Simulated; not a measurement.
# CH6O2SiSn, SMILES O=C[SiH2][SnH2][OH]: a rigid torsion scan

Computed with the DFT code, driven from Python.

The cells in order, each with its output:

**Cell 1**
```python
import dft as az
from ase import Atoms
```

**Cell 2**
```python
atoms = Atoms(["O", "C", "Si", "Sn", "O", "H", "H", "H", "H", "H", "H"], positions=[
    (-1.4775, -1.3417, 1.3772),
    (-0.5461, -0.7124, 1.7827),
    (0.8763, -0.4421, 0.6678),
    (0.273, 0.9169, -1.3195),
    (-1.2464, -0.0592, -2.2879),
    (-0.5225, -0.3276, 2.8026),
    (1.4566, -1.7418, 0.2386),
    (1.9954, 0.298, 1.4093),
    (1.568, 1.1434, -2.3474),
    (-0.3874, 2.4669, -0.7573),
    (-1.9242, -0.2573, -1.5455),
])

# relax first, so that the scan starts from a minimum
first = (
    az.Crystal.molecule_from_ase(atoms).calculation()
    .basis(gaussian="def2-SVP")
    .functional("pbe")
    .relax(force_tolerance=0.02, max_steps=80)
)
atoms.positions = first.run(threads=1).report["positions_ang"]
```

**Cell 3**
```python
start = atoms.get_dihedral(3, 2, 1, 0)
energies = {}
for turn in range(0, 360, 40):
    turned = atoms.copy()
    turned.set_dihedral(3, 2, 1, 0, start + turn, indices=[0, 1, 5])
    job = (
        az.Crystal.molecule_from_ase(turned).calculation()
        .basis(gaussian="def2-SVP")
        .functional("pbe")
    )
    energies[round((start + turn) % 360)] = job.run(threads=1).report["free_energy_ev"]
floor = min(energies.values())
print("dihedral Sn3-Si2-C1-O0 (deg)   E - E(min) (kJ/mol)")
for angle, e in sorted(energies.items()):
    print(f"{angle:8d} {96.485332 * (e - floor):14.3f}  " + "#" * int(30 * (e - floor) / max(max(energies.values()) - floor, 1e-9)))
```
Output:
```text
dihedral Sn3-Si2-C1-O0 (deg)   E - E(min) (kJ/mol)
      27          0.000
      67         10.355  ###########
     107         20.184  ######################
     147         26.774  ##############################
     187         26.670  #############################
     227         22.947  #########################
     267         20.577  #######################
     307         18.035  ####################
     347          9.008  ##########
```

The scan is rigid and the energies are electronic, in a modest basis. With rigid groups the curve can differ much from the relaxed path, the start wasn't checked as a minimum of this torsion, and equivalent turns needn't return to the same energy. def2 sets replace the cores of elements past krypton by effective core potentials. Finished in 2.3 min on 1 thread of Arm Neoverse V1 (shared host), peak memory 0.23 GiB.
